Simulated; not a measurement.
# Hf2C3: one candidate structure, part 3 of 4

Aim: relax Hf2C3 from this start, tetradymite type (R-3m, No. 166), and see where it ends.

DFT PBE, scalar-relativistic, plane waves, PAW. The steps go on from the part before.

### 4 Full relaxation

input.yaml

```yaml
crystal:
  lattice:
    - [1.6168481104, 0.9334876918, 5.9546541165]
    - [-1.6168481104, 0.9334876918, 5.9546541165]
    - [0.0, -1.8669753835, 5.9546541165]
  atoms:
    - { symbol: Hf, position: [0.4092801197, 0.4092801197, 0.4092801197] }
    - { symbol: Hf, position: [0.5907198803, 0.5907198803, 0.5907198803] }
    - { symbol: C, position: [0.0, 0.0, 0.0] }
    - { symbol: C, position: [0.1704648832, 0.1704648832, 0.1704648832] }
    - { symbol: C, position: [0.8295351168, 0.8295351168, 0.8295351168] }
basis:
  ecutwfc: 420
kpoints:
  mp_grid: { grid: [12, 12, 12] }
hamiltonian:
  xc: pbe
scf:
  occupations: { method: gaussian, width: 0.1 }
output:
  forces: true
  stress: true
  eigenvalues: true
relax:
  adjacent_minimum: "off"
  f_tol: 0.01
  max_steps: 80
  cell: { stress_tol: 0.05 }
```

The run is started by

```console
$ dft run input.yaml --threads 1 --pin off --max-ram 2560MiB --backend cpu --events-out ev --progress --plain --runs-dir out
```

Standard output:

```text
Warning: RAYON_NUM_THREADS=1 ignored (pool sized by the plan → 1); use --threads N
basis.fft_grid_basis auto: the FFT boxes are laid along the combinations [[1, 0, -1], [0, 1, -1], [0, 0, 1]] of the cell's own vectors, 3.234, 3.234 and 6.240 Å long. The dense box has 24×24×45 points. Along the cell's own vectors, as sized, it would have 45×45×45, 3.52 times as many. Of the 12 symmetry operations that the crystal satisfies within crystal.symmetry.tolerance (time reversal apart; of a slab, those that keep its plane) the dense box along the cell's own vectors carries 12, and the one as laid loses 8 of those. basis.fft_grid_basis: typed keeps the cell's own vectors: state it where this run's energies or levels are differenced outside the engine with another run's, or held beside a run that keeps those vectors.
Engine: dft, aarch64-unknown-linux-gnu
Pseudopotentials: kind: paw
Pseudopotential: Hf, paw, valence charge 26, recommended cutoff 420 eV (normal), Hf.paw
Pseudopotential: C, paw, valence charge 4, recommended cutoff 420 eV (normal), C.paw
Functional definition: PBE
  parameter kappa = 0.804
  parameter beta = 0.06672455060314922
  exchange = pbe_x(kappa = kappa, mu = beta*pi^2/3)
  correlation = pbe_c(beta = beta)
Crystal: 5 atoms, lattice volume = 53.924 Å³
Basis set: ecut = 420 eV, 1081 PW (Γ), FFT grids on a1−a3, a2−a3, a3, exchange–correlation on 48×48×90 points (8 copies of the dense FFT grid, shifted against one another)
Bands: 39, of which v1, the nominal top of the filled ones, is band 32 counted from 1 (31 counted from 0)
Symmetry: 12 space group operations
Space group: R-3m (ITA 166), of the structure as read, at distance tolerance 3.8e-5 Å
k-points: 189 of 1728
Non-local potential: Hf, projectors of the file, l = 0: 3, l = 1: 2, l = 2: 2, l = 3: 3
Non-local potential: C, projectors of the file, l = 0: 2, l = 1: 2, l = 2: 1
PAW form: soft (Blöchl's): semilocal exchange-correlation on the pseudo side does not see the compensation charge
PAW one-centre angular grid: Hf, 590 points (default); XC on 64 Gauss nodes
PAW one-centre angular grid: C, 110 points (default); XC on 64 Gauss nodes
Initial density: superposition of atomic densities (neutral atoms: chi_scale 0, normalization atom), corrected by the library's trained network
Initial wavefunctions: pseudopotential atomic-orbital guess
Functional: x = pbe(κ = 0.804, μ = 0.2195149727645171), c = pbe(β = 0.06672455060314922)
SCF iter   1: F=—  HF=-32195.079422 eV  |F-HF|=—  |Δ(HF+E_count)|=         —  Δρ=7.35e-3  dr2=3.54e-2  ethr=1.77e-3  ⟨swp⟩=4.7  Hψ=23254  notcnv=0  defer=2
preconditioner: auto → Kerker (q_TF=auto, 2.807 Å⁻¹)  [metal: Δε(μ)=0.045 eV  Ē_g=17.204 eV  σ=0.100 eV  W_gap=0.25  n_scr=22 (ndim 8)  ℏωp=39.2 eV  f_vac=0.000  D(μ)=0.76/eV (n_scr^D=2)]
SCF iter   2: F=—  HF=-32195.072222 eV  |F-HF|=—  |Δ(HF+E_count)|=   7.20e-3  Δρ=3.48e-3  dr2=7.00e-3  ethr=5.53e-5  ⟨swp⟩=2.0  Hψ=9608  notcnv=0  defer=7
SCF iter   3: F=—  HF=-32195.070947 eV  |F-HF|=—  |Δ(HF+E_count)|=   1.28e-3  Δρ=1.29e-3  dr2=9.64e-4  ethr=1.09e-5  ⟨swp⟩=2.0  Hψ=11331  notcnv=0  defer=7
SCF iter   4: F=—  HF=-32195.070678 eV  |F-HF|=—  |Δ(HF+E_count)|=   2.68e-4  Δρ=7.59e-4  dr2=2.85e-4  ethr=1.51e-6  ⟨swp⟩=2.0  Hψ=13084  notcnv=0  defer=7
SCF iter   5: F=—  HF=-32195.070646 eV  |F-HF|=—  |Δ(HF+E_count)|=   3.20e-5  Δρ=1.87e-4  dr2=3.28e-5  ethr=4.45e-7  ⟨swp⟩=2.1  Hψ=11344  notcnv=0  defer=7
SCF iter   6: F=—  HF=-32195.070644 eV  |F-HF|=—  |Δ(HF+E_count)|=   2.01e-6  Δρ=5.20e-5  dr2=2.66e-6  ethr=5.12e-8  ⟨swp⟩=2.0  Hψ=8317  notcnv=0  defer=8
SCF iter   7: F=—  HF=-32195.070644 eV  |F-HF|=—  |Δ(HF+E_count)|=   4.48e-7  Δρ=1.38e-5  dr2=3.93e-7  ethr=4.16e-9  ⟨swp⟩=2.1  Hψ=13181  notcnv=0  defer=8
SCF iter   8: F=-32195.070644 eV  HF=-32195.070644 eV  |F-HF|=1.73e-8  |Δ(HF+E_count)|=   8.00e-8  Δρ=4.32e-6  dr2=2.19e-8  ethr=1.56e-10  ⟨swp⟩=9.8  Hψ=35442  notcnv=0
SCF 1 converged in 8 iterations: F = -32195.070644 eV  dr2 = 2.19e-8
relax step   1: F+E_penalty+E_count = -32195.07064383 eV  Δ(F+E_penalty+E_count) = +0.000e0 eV  max|allowed force component| = 4.675e-2 eV/Å  Δτ_max = 0.0000 Å  P = -0.130 GPa  Ω = 53.924 Å³  (8 SCF iters, dr2 threshold 1.00e-7 eV, accepted)
Crystal: 5 atoms, lattice volume = 53.825 Å³
Basis set: ecut = 420 eV, 1069 PW (Γ), FFT grids on a1−a3, a2−a3, a3, exchange–correlation on 48×48×90 points (8 copies of the dense FFT grid, shifted against one another)
Initial density: handed on by an earlier stage of this run
Initial wavefunctions: those handed on with the density
iter 1 solved again at ethr=1.80e-6 eV; its pass at ethr=3.10e-3 eV (dr2=1.15e-3 eV) is discarded
SCF iter   1: F=—  HF=-32195.070890 eV  |F-HF|=—  |Δ(HF+E_count)|=         —  Δρ=9.15e-4  dr2=1.15e-3  ethr=1.80e-6  ⟨swp⟩=2.0  Hψ=34663  notcnv=0
preconditioner: auto → Kerker (q_TF=auto, 2.808 Å⁻¹)  [metal: Δε(μ)=0.026 eV  Ē_g=17.248 eV  σ=0.100 eV  W_gap=0.15  n_scr=22 (ndim 8)  ℏωp=39.2 eV  f_vac=0.000  D(μ)=0.80/eV (n_scr^D=2)]
SCF iter   2: F=—  HF=-32195.070752 eV  |F-HF|=—  |Δ(HF+E_count)|=   1.38e-4  Δρ=5.11e-4  dr2=3.86e-4  ethr=1.80e-6  ⟨swp⟩=1.2  Hψ=7425  notcnv=0
SCF iter   3: F=—  HF=-32195.070680 eV  |F-HF|=—  |Δ(HF+E_count)|=   7.19e-5  Δρ=1.64e-4  dr2=5.19e-5  ethr=6.03e-7  ⟨swp⟩=2.1  Hψ=11510  notcnv=0
SCF iter   4: F=—  HF=-32195.070660 eV  |F-HF|=—  |Δ(HF+E_count)|=   1.95e-5  Δρ=9.30e-5  dr2=1.03e-5  ethr=8.11e-8  ⟨swp⟩=2.0  Hψ=12892  notcnv=0
SCF iter   5: F=—  HF=-32195.070657 eV  |F-HF|=—  |Δ(HF+E_count)|=   3.41e-6  Δρ=4.55e-5  dr2=8.61e-7  ethr=1.62e-8  ⟨swp⟩=2.0  Hψ=11945  notcnv=0
SCF iter   6: F=-32195.070657 eV  HF=-32195.070657 eV  |F-HF|=1.29e-7  |Δ(HF+E_count)|=   4.62e-8  Δρ=1.24e-5  dr2=1.40e-7  ethr=7.81e-10  ⟨swp⟩=5.8  Hψ=32931  notcnv=0
SCF 2 converged in 6 iterations: F = -32195.070657 eV  dr2 = 1.40e-7
relax step   2: F+E_penalty+E_count = -32195.07065671 eV  Δ(F+E_penalty+E_count) = -1.288e-5 eV  max|allowed force component| = 3.440e-2 eV/Å  Δτ_max = 0.0024 Å  P = +0.517 GPa  Ω = 53.825 Å³  energy of the carried Pulay correction = +1.792e-4 eV  (6 SCF iters, dr2 threshold 5.00e-7 eV, rejected (line search))
Crystal: 5 atoms, lattice volume = 53.896 Å³
iter 1 solved again at ethr=2.04e-7 eV; its pass at ethr=3.10e-3 eV (dr2=1.30e-4 eV) is discarded
SCF iter   1: F=—  HF=-32195.071417 eV  |F-HF|=—  |Δ(HF+E_count)|=         —  Δρ=4.02e-4  dr2=1.36e-4  ethr=2.04e-7  ⟨swp⟩=2.3  Hψ=34019  notcnv=0
preconditioner: auto → Kerker (q_TF=auto, 2.808 Å⁻¹)  [metal: Δε(μ)=0.043 eV  Ē_g=17.253 eV  σ=0.100 eV  W_gap=0.24  n_scr=22 (ndim 8)  ℏωp=39.2 eV  f_vac=0.000  D(μ)=0.78/eV (n_scr^D=2)]
SCF iter   2: F=—  HF=-32195.071397 eV  |F-HF|=—  |Δ(HF+E_count)|=   1.95e-5  Δρ=2.24e-4  dr2=4.78e-5  ethr=2.04e-7  ⟨swp⟩=1.3  Hψ=7521  notcnv=0
SCF iter   3: F=—  HF=-32195.071387 eV  |F-HF|=—  |Δ(HF+E_count)|=   1.01e-5  Δρ=7.11e-5  dr2=6.69e-6  ethr=7.46e-8  ⟨swp⟩=2.0  Hψ=11551  notcnv=0
SCF iter   4: F=—  HF=-32195.071384 eV  |F-HF|=—  |Δ(HF+E_count)|=   3.25e-6  Δρ=3.69e-5  dr2=1.28e-6  ethr=1.04e-8  ⟨swp⟩=2.0  Hψ=13442  notcnv=0
SCF iter   5: F=—  HF=-32195.071383 eV  |F-HF|=—  |Δ(HF+E_count)|=   1.16e-6  Δρ=1.70e-5  dr2=1.58e-7  ethr=2.00e-9  ⟨swp⟩=2.0  Hψ=11858  notcnv=0
SCF iter   6: F=—  HF=-32195.071383 eV  |F-HF|=—  |Δ(HF+E_count)|=   6.77e-9  Δρ=4.61e-6  dr2=1.30e-8  ethr=2.48e-10  ⟨swp⟩=2.0  Hψ=13440  notcnv=0
SCF iter   7: F=—  HF=-32195.071383 eV  |F-HF|=—  |Δ(HF+E_count)|=   2.33e-9  Δρ=8.12e-7  dr2=1.16e-9  ethr=2.03e-11  ⟨swp⟩=2.0  Hψ=9060  notcnv=0
SCF iter   8: F=—  HF=-32195.071383 eV  |F-HF|=—  |Δ(HF+E_count)|=  1.46e-11  Δρ=4.32e-7  dr2=1.47e-10  ethr=1.81e-12  ⟨swp⟩=2.0  Hψ=13418  notcnv=0
SCF iter   9: F=-32195.071383 eV  HF=-32195.071383 eV  |F-HF|=3.64e-11  |Δ(HF+E_count)|=  3.27e-11  Δρ=1.34e-7  dr2=1.67e-11  ethr=1.00e-12  ⟨swp⟩=5.0  Hψ=29457  notcnv=0
SCF 3 converged in 9 iterations: F = -32195.071383 eV  dr2 = 1.67e-11
relax step   3: F+E_penalty+E_count = -32195.07138298 eV  Δ(F+E_penalty+E_count) = -7.392e-4 eV  max|allowed force component| = 1.385e-2 eV/Å  Δτ_max = 0.0029 Å  P = +0.108 GPa  Ω = 53.896 Å³  energy of the carried Pulay correction = +5.207e-5 eV  (9 SCF iters, accepted)
Crystal: 5 atoms, lattice volume = 53.911 Å³
iter 1 solved again at ethr=3.04e-8 eV; its pass at ethr=3.10e-3 eV (dr2=1.95e-5 eV) is discarded
SCF iter   1: F=—  HF=-32195.071379 eV  |F-HF|=—  |Δ(HF+E_count)|=         —  Δρ=1.16e-4  dr2=1.86e-5  ethr=3.04e-8  ⟨swp⟩=1.1  Hψ=27439  notcnv=0
preconditioner: auto → Kerker (q_TF=auto, 2.807 Å⁻¹)  [metal: Δε(μ)=0.041 eV  Ē_g=17.250 eV  σ=0.100 eV  W_gap=0.23  n_scr=22 (ndim 8)  ℏωp=39.2 eV  f_vac=0.000  D(μ)=0.78/eV (n_scr^D=2)]
SCF iter   2: F=—  HF=-32195.071377 eV  |F-HF|=—  |Δ(HF+E_count)|=   1.52e-6  Δρ=5.64e-5  dr2=4.93e-6  ethr=2.91e-8  ⟨swp⟩=1.8  Hψ=7792  notcnv=0
SCF iter   3: F=—  HF=-32195.071376 eV  |F-HF|=—  |Δ(HF+E_count)|=   7.92e-7  Δρ=1.93e-5  dr2=5.91e-7  ethr=7.70e-9  ⟨swp⟩=1.9  Hψ=7956  notcnv=0
SCF iter   4: F=—  HF=-32195.071376 eV  |F-HF|=—  |Δ(HF+E_count)|=   6.35e-8  Δρ=9.94e-6  dr2=7.90e-8  ethr=9.23e-10  ⟨swp⟩=2.0  Hψ=12472  notcnv=0
SCF iter   5: F=-32195.071376 eV  HF=-32195.071376 eV  |F-HF|=4.22e-9  |Δ(HF+E_count)|=   9.53e-8  Δρ=4.92e-6  dr2=1.15e-8  ethr=4.56e-11  ⟨swp⟩=5.4  Hψ=30524  notcnv=0
SCF 4 converged in 5 iterations: F = -32195.071376 eV  dr2 = 1.15e-8
relax step   4: F+E_penalty+E_count = -32195.07137618 eV  Δ(F+E_penalty+E_count) = +6.807e-6 eV  max|allowed force component| = 1.816e-3 eV/Å  Δτ_max = 0.0008 Å  P = +0.050 GPa  Ω = 53.911 Å³  energy of the carried Pulay correction = +2.370e-5 eV  (5 SCF iters, dr2 threshold 2.92e-8 eV, accepted)
Crystal: 5 atoms, lattice volume = 53.923 Å³
iter 1 solved again at ethr=3.80e-9 eV; its pass at ethr=3.10e-3 eV (dr2=2.43e-6 eV) is discarded
SCF iter   1: F=—  HF=-32195.071356 eV  |F-HF|=—  |Δ(HF+E_count)|=         —  Δρ=3.87e-5  dr2=2.36e-6  ethr=3.80e-9  ⟨swp⟩=2.6  Hψ=32750  notcnv=0
preconditioner: auto → Kerker (q_TF=auto, 2.807 Å⁻¹)  [metal: Δε(μ)=0.041 eV  Ē_g=17.249 eV  σ=0.100 eV  W_gap=0.23  n_scr=22 (ndim 8)  ℏωp=39.2 eV  f_vac=0.000  D(μ)=0.78/eV (n_scr^D=2)]
SCF iter   2: F=—  HF=-32195.071356 eV  |F-HF|=—  |Δ(HF+E_count)|=   3.34e-7  Δρ=1.59e-5  dr2=5.87e-7  ethr=3.69e-9  ⟨swp⟩=2.0  Hψ=8730  notcnv=0
SCF iter   3: F=—  HF=-32195.071356 eV  |F-HF|=—  |Δ(HF+E_count)|=   8.52e-8  Δρ=6.89e-6  dr2=7.57e-8  ethr=9.17e-10  ⟨swp⟩=2.0  Hψ=8298  notcnv=0
SCF iter   4: F=—  HF=-32195.071356 eV  |F-HF|=—  |Δ(HF+E_count)|=   8.14e-9  Δρ=3.31e-6  dr2=9.64e-9  ethr=1.18e-10  ⟨swp⟩=2.0  Hψ=11949  notcnv=0
SCF iter   5: F=-32195.071356 eV  HF=-32195.071356 eV  |F-HF|=1.82e-10  |Δ(HF+E_count)|=   1.17e-8  Δρ=1.16e-6  dr2=8.26e-10  ethr=1.00e-11  ⟨swp⟩=5.3  Hψ=29702  notcnv=0
SCF 5 converged in 5 iterations: F = -32195.071356 eV  dr2 = 8.26e-10
relax step   5: F+E_penalty+E_count = -32195.07135632 eV  Δ(F+E_penalty+E_count) = +1.986e-5 eV  max|allowed force component| = 3.397e-4 eV/Å  Δτ_max = 0.0001 Å  P = -0.001 GPa  Ω = 53.923 Å³  energy of the carried Pulay correction = +1.729e-6 eV  (5 SCF iters, dr2 threshold 6.42e-9 eV, accepted)
Initial wavefunctions: pseudopotential atomic-orbital guess (no wavefunctions were taken with the density)
iter 1 solved again at ethr=1.49e-8 eV; its pass at ethr=3.10e-3 eV (dr2=9.55e-6 eV) is discarded
SCF iter   1: F=—  HF=-32195.071292 eV  |F-HF|=—  |Δ(HF+E_count)|=         —  Δρ=1.00e-5  dr2=6.48e-9  ethr=1.49e-8  ⟨swp⟩=4.1  Hψ=46939  notcnv=0
SCF iter   2: F=—  HF=-32195.071295 eV  |F-HF|=—  |Δ(HF+E_count)|=   3.45e-6  Δρ=5.44e-6  dr2=2.17e-9  ethr=1.01e-11  ⟨swp⟩=3.5  Hψ=18266  notcnv=0
SCF iter   3: F=—  HF=-32195.071295 eV  |F-HF|=—  |Δ(HF+E_count)|=   1.11e-8  Δρ=8.12e-7  dr2=3.13e-10  ethr=3.40e-12  ⟨swp⟩=2.0  Hψ=13442  notcnv=0
SCF iter   4: F=—  HF=-32195.071295 eV  |F-HF|=—  |Δ(HF+E_count)|=  2.22e-10  Δρ=2.97e-7  dr2=1.08e-10  ethr=1.00e-12  ⟨swp⟩=2.4  Hψ=13534  notcnv=0
SCF iter   5: F=-32195.071295 eV  HF=-32195.071295 eV  |F-HF|=3.64e-12  |Δ(HF+E_count)|=  1.46e-11  Δρ=1.62e-7  dr2=8.84e-12  ethr=1.00e-12  ⟨swp⟩=5.4  Hψ=29103  notcnv=0
SCF 6 converged in 5 iterations: F = -32195.071295 eV  dr2 = 8.84e-12
relax step   6: F+E_penalty+E_count = -32195.07129531 eV  Δ(F+E_penalty+E_count) = +6.100e-5 eV  max|allowed force component| = 3.674e-4 eV/Å  Δτ_max = 0.0000 Å  P = -0.002 GPa  Ω = 53.923 Å³  stress off target by 2.48e-2 GPa  SCF on the basis re-selected at this cell (its energy is not comparable with the rows above)  (5 SCF iters)
basis re-selected at this cell: Δ(F+E_penalty+E_count) = +6.100e-5 eV, ΔP = -0.002 GPa vs the last step (what re-selecting the basis moved, of the pressure what is left beyond the Pulay correction that the steps carried, after the strain that the cell walked since its last selection, with what the two solves' SCF thresholds leave and, on support functions, any second-order correction that the steps lacked; it is no measure of the basis error at this ecutwfc). This SCF's stress stands 2.48e-2 GPa from its target on what of the cell is left free (relax.cell.stress_tol is 5.00e-2 GPa) and its largest allowed force component is 3.67e-4 eV/Å (relax.f_tol is 1.00e-2 eV/Å): within both
SCF converged after 5 iterations
Free energy (F): -32195.071295 eV
Harris-Foulkes:  -32195.071295 eV  (|F-HF|=3.64e-12)
Internal energy: -32195.067402 eV  (E = F + TS)
E sigma→0 (E₀):  -32195.069349 eV
Entropy (-TS):   -0.003893 eV (-0.779 meV/atom)
Fermi energy:    21.377736 eV
--- Per-component energies (eV) ---
  E_band       = 287.986224
  E_kinetic    = 1108.732452
  E_local      = -10010.388774  (includes V_loc(G=0)·N_el)
  E_nonlocal   = -2406.939665
  E_hartree    = 4740.420323
  E_xc         = -745.952932
  E_vxc        = -713.787023  (∫ρ·V_xc dr)
  E_paw        = -14150.475512  (= ΣΔE_a)
  E_vpaw       = 2829.528464  (= ΣTr[D̂ρ^β])
  E_aug_tail   = 0.000015  (compensation charges beyond the density's cutoff)
  E_ewald      = -10730.463307
  E_smearing   = -0.003893  (= −TS)
  E_closure    = -0.000000  (closes the sum)
  Σ components = -32195.071295   (vs F -32195.071295, Δ=0.00e0)
--- Forces (eV/Å), atoms counted from 1 ---
  atom   1  Hf     0.00000000    -0.00000000    -0.00036743
  atom   2  Hf     0.00000000     0.00000000     0.00036743
  atom   3  C     -0.00000000     0.00000000    -0.00000000
  atom   4  C      0.00000000    -0.00000000     0.00003502
  atom   5  C      0.00000000     0.00000000    -0.00003502
  max |Σ_I F_I| component: 5.42e-20 eV/Å
--- Stress (GPa, compression-positive) ---
       -0.016050       0.000000      -0.000000
        0.000000      -0.016050       0.000000
       -0.000000       0.000000       0.024804
  P = ⅓ Tr σ = -0.0024 GPa (-0.024 kbar)
--- Band table (eV; the first three rows and the last of 189) ---
  k-point 0: bands = ["-40.7160", "-40.6870", "-9.8693", "-9.2602", "-9.1967", "-9.1967", "-9.1896", "-9.1896", "4.8523", "9.2221", "9.3157", "9.3470", "9.3505", "9.3521", "9.3521", "9.3533", "9.3533", "9.3942", "9.3942", "9.3996", "9.3996", "9.4167", "9.4179", "10.5560", "12.8822", "16.1323", "16.1323", "18.4514", "18.6469", "18.6469", "19.7133", "19.9144", "21.2952", "21.2952", "22.9502", "23.4776", "23.4776", "24.6838", "24.6838"]
  k-point 1: bands = ["-40.7134", "-40.6851", "-9.8537", "-9.2758", "-9.2356", "-9.2177", "-9.2098", "-9.1947", "4.9700", "9.2282", "9.3186", "9.3476", "9.3483", "9.3504", "9.3512", "9.3580", "9.3588", "9.3894", "9.3938", "9.3989", "9.3995", "9.4129", "9.4139", "10.5642", "13.0752", "15.2685", "15.9608", "18.4034", "18.7914", "18.9563", "19.7167", "19.9445", "21.3366", "21.4339", "22.8665", "23.3772", "23.5309", "24.3879", "24.6824"]
  k-point 2: bands = ["-40.7064", "-40.6801", "-9.8110", "-9.3827", "-9.3289", "-9.2401", "-9.2391", "-9.2140", "5.3049", "9.2450", "9.3233", "9.3450", "9.3461", "9.3520", "9.3566", "9.3667", "9.3672", "9.3802", "9.3920", "9.3954", "9.3975", "9.4028", "9.4057", "10.5861", "13.6023", "13.8641", "15.5759", "17.8809", "18.6312", "19.0426", "19.6385", "20.6392", "21.2869", "21.8615", "22.9130", "23.4181", "23.4957", "24.7831", "25.4690"]
  k-point 188: bands = ["-40.7065", "-40.6965", "-9.6020", "-9.5467", "-9.2202", "-9.2202", "-9.1660", "-9.1660", "5.0905", "9.1459", "9.3208", "9.3333", "9.3333", "9.3423", "9.3634", "9.3684", "9.3684", "9.3876", "9.3876", "9.4117", "9.4117", "9.4168", "9.4177", "9.6000", "15.2173", "15.9907", "15.9907", "16.1313", "18.7141", "19.6059", "19.6059", "20.4355", "20.4355", "22.1250", "22.1250", "22.5228", "23.1614", "24.3814", "25.4588"]
--- Relaxed structure (5 steps of the walk, 4 accepted, 1 SCFs on fresh bases) ---
  F+E_penalty+E_count = -32195.07129531 eV   max|allowed force component| = 3.674e-4 eV/Å   (the final SCF, on the basis selected at the relaxed cell)
  cell:  # Å, volume = 53.9235 Å³
    - [1.618758626064805, 0.9345907285281709, 5.940501384719578]
    - [-1.618758626064805, 0.9345907285281709, 5.940501384719578]
    - [8.215678140301261e-35, -1.8691814570064607, 5.940501384727425]
  atoms:
    - { symbol: Hf, position: [0.409361205940689, 0.409361205940689, 0.409361205940689] }
    - { symbol: Hf, position: [0.5906387940593109, 0.5906387940593109, 0.5906387940593109] }
    - { symbol: C, position: [-3.641528630425622e-21, -3.64152863042562e-21, -3.641528630523107e-21] }
    - { symbol: C, position: [0.17068196217991932, 0.17068196217991932, 0.17068196217991932] }
    - { symbol: C, position: [0.8293180378200807, 0.8293180378200807, 0.8293180378200806] }
```

It took 97 s on 1 thread of Arm Neoverse V2, shared host; peak memory 0.56 GiB.

The steps of the relaxation:

```
step  E - E(step 1) (eV/cell)  largest force component (eV/Å)  pressure (GPa)  volume (Å³)
   1                   0.0000                          0.0467           -0.13        53.92
   2                   0.0000                          0.0344            0.52        53.83
   3                  -0.0007                          0.0138            0.11        53.90
   4                  -0.0007                          0.0018            0.05        53.91
   5                  -0.0007                          0.0003            0.00        53.92
   6                  -0.0007                          0.0004            0.00        53.92
```

Step 1 is the start. Step 6 repeats the geometry before it on a plane-wave basis chosen anew for that cell, so its energy need not be comparable with the rows above. Step 2 was tried and not accepted.

Lengths and angles in the start's conventional setting:

|  | before | after | change |
| --- | --- | --- | --- |
| a (Å) | 3.234 | 3.238 | +0.1 % |
| b (Å) | 3.234 | 3.238 | +0.1 % |
| c (Å) | 17.864 | 17.822 | -0.2 % |
| volume (Å³/atom) | 10.78 | 10.78 | 0.0 % |
| shortest distance (Å) | 1.872 | 1.875 | +0.1 % |
| space group (0.01 Å) | R-3m | R-3m | same |

The run keeps the 12 symmetry operations of the start, so it could not have lowered the symmetry.

(Continued in part 4 of 4.)
